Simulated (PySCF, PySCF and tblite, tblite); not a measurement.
# nido-2,3-C2B4H8 (Me for H, site a on B) (C3H10B4): a path driven as a shift of bonds, and NMR exchange

How fast is a shift of bonds in nido-2,3-C2B4H8 (Me for H, site a on B) (C3H10B4), and when do the exchanging lines merge?

Programs: PySCF 2.14.0 with density-fitted response routines of our own, and tblite 0.8.0. All values are computed, except where a source is named. Atoms count from 0 throughout.

## 1. The starting structure

17 atoms, charge 0, multiplicity 1; geometry from: force field or distance geometry start.

Bonds of the start (Å): B1–B3 1.84, B1–B4 1.83, B1–C7 1.60, B1–H15 1.29, B2–B3 1.83, B2–B4 1.81, B2–C5 1.52, B2–H11 1.16, B2–H16 1.30, B3–B4 1.73, B3–H12 1.17, B3–H15 1.33, B3–H16 1.32, B4–C5 1.78, B4–H13 1.16, C0–B1 1.52, C0–B4 1.77, C0–C5 1.41, C0–H6 1.08, C5–H14 1.07, C7–H10 1.08, C7–H8 1.09, C7–H9 1.10.

## 2. GFN2-xTB relaxation, start minimum

What the job is given:

```
{"job": {"xc": "GFN2-xTB", "basis": "xTB", "kind": "relax"}, "charge": 0, "multiplicity": 1}
C     -0.452400    -1.101800    -0.523600
B     -0.740000     0.095600     0.359700
B      1.390000     0.315500    -1.454800
B      0.598300     1.267500    -0.108800
B      1.016000    -0.391200     0.173700
C      0.605300    -0.982900    -1.454100
H     -0.872100    -2.085100    -0.358900
C     -1.693300     0.101500     1.650800
H     -1.740300    -0.883200     2.123500
H     -2.727400     0.362500     1.389600
H     -1.376300     0.804500     2.402300
H      2.398600     0.484900    -2.005000
H      0.966400     2.226300     0.462000
H      1.713700    -0.989900     0.887700
H      0.947500    -1.880000    -1.937400
H     -0.727800     1.257400    -0.195700
H      0.687000     1.410500    -1.421000
```

The run is started by

```bash
$ OMP_NUM_THREADS=1 python ens_run.py task.json out
```

The driver reads the study from task.json and runs its stages one after another.

What it wrote:

```text
step      E/eV     max force
  0    -445.86388    0.600
  1    -445.87409    0.149
  2    -445.87543    0.094
  3    -445.87659    0.048
  4    -445.87678    0.034
  5    -445.87697    0.019
  6    -445.87702    0.017
  7    -445.87707    0.014
  8    -445.87710    0.011
  9    -445.87712    0.008
 10    -445.87713    0.007
 11    -445.87714    0.007
 12    -445.87715    0.007
 13    -445.87715    0.005
 14    -445.87715    0.004
 15    -445.87716    0.004
 16    -445.87716    0.004
 17    -445.87716    0.005
 18    -445.87716    0.005
 19    -445.87717    0.004
 20    -445.87717    0.005
 21    -445.87717    0.005
 22    -445.87718    0.004
 23    -445.87718    0.004
 24    -445.87719    0.006
 25    -445.87719    0.008
 26    -445.87720    0.007
 27    -445.87721    0.009
 28    -445.87722    0.009
 29    -445.87722    0.009
 30    -445.87723    0.009
 31    -445.87725    0.010
 32    -445.87726    0.010
 33    -445.87727    0.011
 34    -445.87729    0.010
 35    -445.87730    0.009
 36    -445.87731    0.009
 37    -445.87732    0.009
 38    -445.87733    0.011
 39    -445.87734    0.008
 40    -445.87735    0.006
 41    -445.87736    0.006
 42    -445.87737    0.005
 43    -445.87737    0.007
 44    -445.87738    0.007
 45    -445.87738    0.007
 46    -445.87738    0.005
 47    -445.87739    0.004
 48    -445.87739    0.004
 49    -445.87739    0.002
```

Relaxing gained 0.014 eV and moved the atoms by 0.03 Å on average (rms).

## 3. Relaxed scan, to the middle

What the job is given:

```
{"job": {"xc": "GFN2-xTB", "basis": "xTB", "coordinate": [["d", [15, 1], 1], ["d", [15, 4], -1]], "kind": "drive"}, "charge": 0, "multiplicity": 1}
C     -0.466010    -1.091825    -0.526109
B     -0.733526     0.095618     0.372026
B      1.382913     0.320744    -1.455573
B      0.606546     1.259215    -0.092734
B      1.016170    -0.393108     0.165700
C      0.605019    -0.976514    -1.454927
H     -0.883040    -2.079405    -0.362661
C     -1.699236     0.096445     1.647988
H     -1.696008    -0.865171     2.156781
H     -2.735528     0.300718     1.377278
H     -1.412374     0.846962     2.382275
H      2.404817     0.486481    -2.004243
H      0.983491     2.220275     0.463307
H      1.705557    -1.000292     0.886499
H      0.940190    -1.882164    -1.947759
H     -0.719537     1.262192    -0.200666
H      0.693556     1.411859    -1.417072
```

What it wrote:

```text
point  coordinate     E/eV
  0     -0.989     -445.84441
  1     -0.843     -445.75015
  2     -0.671     -445.63645
  3     -0.510     -445.55280
  4     -0.351     -445.46458
  5     -0.192     -445.36794
  6     -0.034     -445.26464
```

The highest point is number 6, 13.4 kcal/mol above the first.

## 4. Relaxed scan, from the middle, back

What the job is given:

```
{"job": {"xc": "GFN2-xTB", "basis": "xTB", "coordinate": [["d", [15, 1], 1], ["d", [15, 4], -1]], "kind": "drive"}, "charge": 0, "multiplicity": 1}
C     -0.474945    -1.287857    -0.481688
B     -0.748149    -0.338764     0.623271
B      1.194793     0.351950    -1.556892
B      0.693235     1.497619    -0.141982
B      0.871321    -0.210164     0.253646
C      0.542048    -0.999623    -1.420614
H     -0.710117    -2.340373    -0.338767
C     -1.873155    -0.074262     1.679120
H     -2.060181    -0.988592     2.243200
H     -2.822693     0.205341     1.224591
H     -1.612164     0.696700     2.400178
H      2.246429     0.434099    -2.074408
H      1.649333     2.113448     0.180294
H      1.776653    -0.706867     0.811979
H      1.004585    -1.868719    -1.884294
H     -0.277401     2.128215     0.026607
H      0.568895     1.415204    -1.555805
```

What it wrote:

```text
point  coordinate     E/eV
  0     -0.201     -445.37417
  1     -0.336     -445.45661
  2     -0.470     -445.53259
  3     -0.605     -445.60294
  4     -0.749     -445.68104
  5     -0.889     -445.78290
  6     -1.010     -445.85214
  7     -1.127     -445.87560
```

## 5. Relaxed scan, from the middle, on

job is that of step 4.

What it wrote:

```text
point  coordinate     E/eV
  0      0.074     -445.18814
  1      0.218     -445.08375
  2      0.361     -444.97249
  3      0.504     -444.85376
  4      0.652     -444.73077
  5      0.837     -444.71203
  6      1.001     -444.81042
  7      1.133     -444.84761
```

The highest point is number 5, 11.0 kcal/mol above the first.

## 6. Nudged elastic band, leg 1

What the job is given:

```
{"job": {"xc": "GFN2-xTB", "basis": "xTB", "kind": "neb"}, "charge": 0, "multiplicity": 1}
C     -0.471829    -1.090002    -0.526771
B     -0.736769     0.095844     0.374429
B      1.372284     0.326324    -1.460064
B      0.599449     1.261759    -0.093461
B      1.012043    -0.390443     0.161040
C      0.596004    -0.971982    -1.458899
H     -0.887485    -2.078251    -0.363432
C     -1.694405     0.092128     1.656385
H     -1.685065    -0.870337     2.163526
H     -2.733107     0.294185     1.393565
H     -1.404329     0.842057     2.390017
H      2.392196     0.494432    -2.011723
H      0.977251     2.222497     0.462388
H      1.704163    -0.997928     0.878903
H      0.931064    -1.876378    -1.954108
H     -0.727359     1.263254    -0.195934
H      0.681422     1.416593    -1.417629
```

What it wrote:

```text
image   E - E0 / eV
  0       0.0000
  1       0.3321
  2       0.8690
  3       1.1668
  4       1.0298
  5       1.0060
  6       0.9735
```

The highest point is number 3, 26.9 kcal/mol above the first.

## 7. Saddle search, leg 1

What the job is given:

```
{"job": {"xc": "GFN2-xTB", "basis": "xTB", "kind": "saddle"}, "charge": 0, "multiplicity": 1}
C     -0.575546    -1.386268    -0.475060
B     -0.567225    -0.443362     0.754161
B      1.238959     0.177412    -1.323239
B      1.056267     1.695821    -0.453735
B      0.838045     0.400499     0.709855
C      0.284721    -1.057993    -1.461890
H     -1.210899    -2.262323    -0.582310
C     -1.817002    -0.431980     1.729139
H     -1.988034    -1.431344     2.130095
H     -2.728407    -0.171084     1.190910
H     -1.728972     0.249128     2.572452
H      2.323315     0.022655    -1.760146
H      2.030408     2.361512    -0.500365
H      1.683117     0.383040     1.525096
H      0.350107    -1.690613    -2.346273
H      0.108165     2.275757    -0.027726
H      0.702980     1.309144    -1.680964
```

What it wrote:

```text
step      E/eV     max force
  0    -444.71057   0.0450
  1    -444.71292   0.1350
  2    -444.71298   0.0426
  3    -444.71355   0.0438
  4    -444.71363   0.1033
  5    -444.71379   0.0062
  6    -444.71403   0.0157
  7    -444.71425   0.0342
  8    -444.71451   0.0368
  9    -444.71477   0.0372
 10    -444.71503   0.0362
 11    -444.71537   0.0358
 12    -444.71550   0.0914
 13    -444.71558   0.0152
 14    -444.71577   0.0337
 15    -444.71568   0.0037
lowest wavenumbers (cm-1): -139.3 40.7 102.6 154.1 227.6 247.8
```

Point group C1; 1 imaginary mode, 139i cm⁻¹, carried by H13, B4, B3. Steps downhill from it reached both ends.

## 8. DFT refinement, start: PBE0-D3(BJ)/def2-SVP

What the job is given:

```
{"job": {"xc": "PBE0", "basis": "def2-SVP", "kind": "refine"}, "charge": 0, "multiplicity": 1}
C     -0.466010    -1.091825    -0.526109
B     -0.733526     0.095618     0.372026
B      1.382913     0.320744    -1.455573
B      0.606546     1.259215    -0.092734
B      1.016170    -0.393108     0.165700
C      0.605019    -0.976514    -1.454927
H     -0.883040    -2.079405    -0.362661
C     -1.699236     0.096445     1.647988
H     -1.696008    -0.865171     2.156781
H     -2.735528     0.300718     1.377278
H     -1.412374     0.846962     2.382275
H      2.404817     0.486481    -2.004243
H      0.983491     2.220275     0.463307
H      1.705557    -1.000292     0.886499
H      0.940190    -1.882164    -1.947759
H     -0.719537     1.262192    -0.200666
H      0.693556     1.411859    -1.417072
```

What it wrote:

```text
step      E/eV     max force
  0     -5968.15310   1.2248
  1     -5968.32066   0.5228
  2     -5968.32896   0.5503
  3     -5968.34781   0.1874
  4     -5968.34926   0.1516
  5     -5968.35082   0.0205
  6     -5968.35082   0.0222
  7     -5968.35086   0.0037
```

Wall time 1.8 min (1 thread of Arm Neoverse V1, shared host); peak memory 0.66 GiB.

The energy fell by 0.198 eV, and the atoms moved 0.08 Å (root mean square).

DFT refinement, saddle of leg 1: PBE0-D3(BJ)/def2-SVP:

What the job is given:

```
{"job": {"xc": "PBE0", "basis": "def2-SVP", "kind": "refine"}, "charge": 0, "multiplicity": 1}
C     -0.604030    -1.366290    -0.514261
B     -0.575434    -0.452401     0.736075
B      1.247576     0.173515    -1.320842
B      1.062527     1.683183    -0.421012
B      0.844236     0.363919     0.720391
C      0.260244    -1.030443    -1.496007
H     -1.259694    -2.223862    -0.642818
C     -1.815038    -0.422629     1.722488
H     -1.762894    -1.303510     2.364149
H     -2.771469    -0.482408     1.205301
H     -1.841977     0.443930     2.379478
H      2.337653    -0.003277    -1.734286
H      2.040441     2.344767    -0.425434
H      1.684199     0.329617     1.540341
H      0.302680    -1.634734    -2.401021
H      0.096901     2.266747    -0.043000
H      0.754077     1.313876    -1.669541
```

What it wrote:

```text
step      E/eV     max force
  0     -5965.22964   1.6401
  1     -5965.43648   0.8058
  2     -5965.50821   0.4178
  3     -5965.49578   0.3696
  4     -5965.54030   0.4901
  5     -5965.54396   0.5158
  6     -5965.55686   0.4857
  7     -5965.56482   0.5206
  8     -5965.61863   0.6518
  9     -5965.58149   0.5926
 10     -5965.54499   0.4752
 11     -5965.52034   0.4268
 12     -5965.47491   0.4978
 13     -5965.44952   0.3954
 14     -5965.44179   0.3046
 15     -5965.44919   0.4282
 16     -5965.45110   0.3685
 17     -5965.45791   0.1462
 18     -5965.45704   0.3119
 19     -5965.46122   0.1060
 20     -5965.45965   0.2329
 21     -5965.46194   0.0269
 22     -5965.46198   0.0510
 23     -5965.46207   0.0711
 24     -5965.46180   0.1140
```

It took 6 min on 1 thread of Arm Neoverse V1, shared host; peak memory 0.65 GiB.

**What went wrong.** The run ended before it met its thresholds. Numbers from the part that failed are no properties of the molecule.

## 9. Shieldings, start: PBE0/pcSseg-1

What the job is given:

```
{"job": {"kind": "nmr", "xc": "PBE0", "basis": "pcSseg-1", "pop": false}, "charge": 0, "multiplicity": 1}
C     -0.466010    -1.091825    -0.526109
B     -0.733526     0.095618     0.372026
B      1.382913     0.320744    -1.455573
B      0.606546     1.259215    -0.092734
B      1.016170    -0.393108     0.165700
C      0.605019    -0.976514    -1.454927
H     -0.883040    -2.079405    -0.362661
C     -1.699236     0.096445     1.647988
H     -1.696008    -0.865171     2.156781
H     -2.735528     0.300718     1.377278
H     -1.412374     0.846962     2.382275
H      2.404817     0.486481    -2.004243
H      0.983491     2.220275     0.463307
H      1.705557    -1.000292     0.886499
H      0.940190    -1.882164    -1.947759
H     -0.719537     1.262192    -0.200666
H      0.693556     1.411859    -1.417072
```

What it wrote:

```text
coarse grid: 13808 points
cycle   1  E = -219.3473448186  dE =  1.212e+00  |g| = 4.218e-01  |ddm| = 3.650e+00
cycle   2  E = -219.3453611094  dE =  1.984e-03  |g| = 4.486e-01  |ddm| = 9.595e-01
cycle   3  E = -219.4017802123  dE = -5.642e-02  |g| = 4.160e-02  |ddm| = 4.999e-01
cycle   4  E = -219.4021017088  dE = -3.215e-04  |g| = 2.434e-02  |ddm| = 7.695e-02
cycle   5  E = -219.4022676200  dE = -1.659e-04  |g| = 6.981e-03  |ddm| = 3.299e-02
cycle   6  E = -219.4022801583  dE = -1.254e-05  |g| = 1.739e-03  |ddm| = 7.513e-03
cycle   7  E = -219.4022810083  dE = -8.500e-07  |g| = 2.382e-04  |ddm| = 2.050e-03
final grid: 132176 points
cycle   8  E = -219.4338610555  dE = -4.721e-05  |g| = 8.785e-03  |ddm| = 4.387e-02
cycle   9  E = -219.4338547415  dE =  6.314e-06  |g| = 1.017e-02  |ddm| = 1.882e-02
cycle  10  E = -219.4338826160  dE = -2.787e-05  |g| = 9.060e-04  |ddm| = 1.003e-02
cycle  11  E = -219.4338828569  dE = -2.409e-07  |g| = 2.131e-04  |ddm| = 1.229e-03
cycle  12  E = -219.4338828680  dE = -1.110e-08  |g| = 7.689e-05  |ddm| = 2.798e-04
cycle  13  E = -219.4338828697  dE = -1.686e-09  |g| = 1.499e-05  |ddm| = 9.601e-05
cycle  14  E = -219.4338828698  dE = -6.264e-11  |g| = 1.935e-06  |ddm| = 1.849e-05
converged SCF energy = -219.4338828698

GIAO shielding tensors (ppm)
atom      isotropic    diamagn.    paramagn.     s11        s22        s33       span
  0 C       56.983     260.796    -203.813    -29.219     22.301    177.866    207.086
  1 B       99.047     196.023     -96.976     64.891    106.701    125.548     60.657
  2 B      110.013     197.250     -87.238     79.843    113.150    137.045     57.202
  3 B      108.965     198.828     -89.863     94.437     97.933    134.525     40.088
  4 B      160.443     202.082     -41.638    139.691    143.586    198.053     58.362
  5 C       56.271     259.988    -203.717    -36.095     21.756    183.151    219.246
  6 H       25.164      33.541      -8.377     21.648     25.778     28.066      6.418
  7 C      189.564     249.905     -60.342    183.802    190.483    194.407     10.605
  8 H       30.957      30.747       0.211     26.026     28.944     37.902     11.876
  9 H       30.863      29.077       1.786     26.637     27.419     38.533     11.896
 10 H       31.020      29.958       1.062     25.221     29.576     38.264     13.043
 11 H       27.926      29.367      -1.441     24.378     26.364     33.035      8.658
 12 H       27.859      29.454      -1.595     23.855     26.439     33.283      9.427
 13 H       32.761      31.404       1.356     26.646     26.781     44.855     18.209
 14 H       25.002      31.492      -6.490     21.566     24.984     28.457      6.891
 15 H       33.904      32.149       1.755     27.350     35.270     39.093     11.743
 16 H       34.467      30.372       4.095     28.310     33.967     41.125     12.815
```

Wall time 19 s (1 thread of Arm Neoverse V1, shared host); peak memory 0.78 GiB.

In short: HOMO -7.33 eV, LUMO -0.10 eV; dipole 1.11 D.

## 10. Shieldings, saddle of leg 1: PBE0/pcSseg-1

What the job is given:

```
{"job": {"kind": "nmr", "xc": "PBE0", "basis": "pcSseg-1", "pop": false}, "charge": 0, "multiplicity": 1}
C     -0.604030    -1.366290    -0.514261
B     -0.575434    -0.452401     0.736075
B      1.247576     0.173515    -1.320842
B      1.062527     1.683183    -0.421012
B      0.844236     0.363919     0.720391
C      0.260244    -1.030443    -1.496007
H     -1.259694    -2.223862    -0.642818
C     -1.815038    -0.422629     1.722488
H     -1.762894    -1.303510     2.364149
H     -2.771469    -0.482408     1.205301
H     -1.841977     0.443930     2.379478
H      2.337653    -0.003277    -1.734286
H      2.040441     2.344767    -0.425434
H      1.684199     0.329617     1.540341
H      0.302680    -1.634734    -2.401021
H      0.096901     2.266747    -0.043000
H      0.754077     1.313876    -1.669541
```

What it wrote:

```text
coarse grid: 13808 points
cycle   1  E = -219.2467057816  dE =  7.111e-01  |g| = 4.051e-01  |ddm| = 3.619e+00
cycle   2  E = -219.2497491576  dE = -3.043e-03  |g| = 4.096e-01  |ddm| = 8.473e-01
cycle   3  E = -219.2960277973  dE = -4.628e-02  |g| = 7.302e-02  |ddm| = 4.565e-01
cycle   4  E = -219.2971411297  dE = -1.113e-03  |g| = 4.024e-02  |ddm| = 1.034e-01
cycle   5  E = -219.2975729455  dE = -4.318e-04  |g| = 5.935e-03  |ddm| = 3.608e-02
cycle   6  E = -219.2975827059  dE = -9.760e-06  |g| = 1.884e-03  |ddm| = 8.618e-03
final grid: 132176 points
cycle   7  E = -219.3330721882  dE = -4.122e-05  |g| = 8.076e-03  |ddm| = 4.056e-02
cycle   8  E = -219.3330681945  dE =  3.994e-06  |g| = 9.012e-03  |ddm| = 1.652e-02
cycle   9  E = -219.3330905694  dE = -2.237e-05  |g| = 8.613e-04  |ddm| = 8.809e-03
cycle  10  E = -219.3330907965  dE = -2.271e-07  |g| = 2.552e-04  |ddm| = 1.173e-03
cycle  11  E = -219.3330908152  dE = -1.868e-08  |g| = 7.676e-05  |ddm| = 3.263e-04
cycle  12  E = -219.3330908166  dE = -1.459e-09  |g| = 3.606e-05  |ddm| = 1.081e-04
cycle  13  E = -219.3330908170  dE = -3.490e-10  |g| = 6.753e-06  |ddm| = 3.440e-05
converged SCF energy = -219.3330908170

GIAO shielding tensors (ppm)
atom      isotropic    diamagn.    paramagn.     s11        s22        s33       span
  0 C       14.761     259.780    -245.019   -131.064      5.377    169.970    301.034
  1 B       10.974     192.418    -181.444    -73.215    -13.205    119.342    192.557
  2 B       61.665     193.643    -131.977     23.992     39.415    121.588     97.596
  3 B       77.590     194.356    -116.766     51.286     65.467    116.016     64.730
  4 B      -15.121     200.583    -215.704   -135.162    -22.668    112.468    247.630
  5 C       -4.048     258.308    -262.356   -135.524    -26.529    149.908    285.432
  6 H       23.304      32.556      -9.252     16.551     25.355     28.007     11.456
  7 C      173.883     251.893     -78.009    154.169    178.432    189.050     34.881
  8 H       30.825      29.127       1.698     26.578     29.045     36.853     10.275
  9 H       30.550      30.529       0.021     27.200     28.944     35.505      8.305
 10 H       30.194      30.801      -0.606     27.187     28.478     34.918      7.731
 11 H       26.089      29.087      -2.999     24.374     25.498     28.394      4.020
 12 H       26.761      28.853      -2.091     25.539     26.424     28.321      2.782
 13 H       21.579      30.895      -9.316     10.049     26.272     28.415     18.366
 14 H       22.807      30.831      -8.024     17.917     23.890     26.613      8.697
 15 H       26.452      29.458      -3.006     24.691     26.468     28.199      3.508
 16 H       30.865      29.199       1.666     26.141     32.582     33.872      7.732
```

It took 19 s on 1 thread of Arm Neoverse V1, shared host; peak memory 0.83 GiB.

In short: HOMO -7.69 eV, LUMO -2.90 eV; dipole 1.44 D.

(Continued in part 2 of 2.)
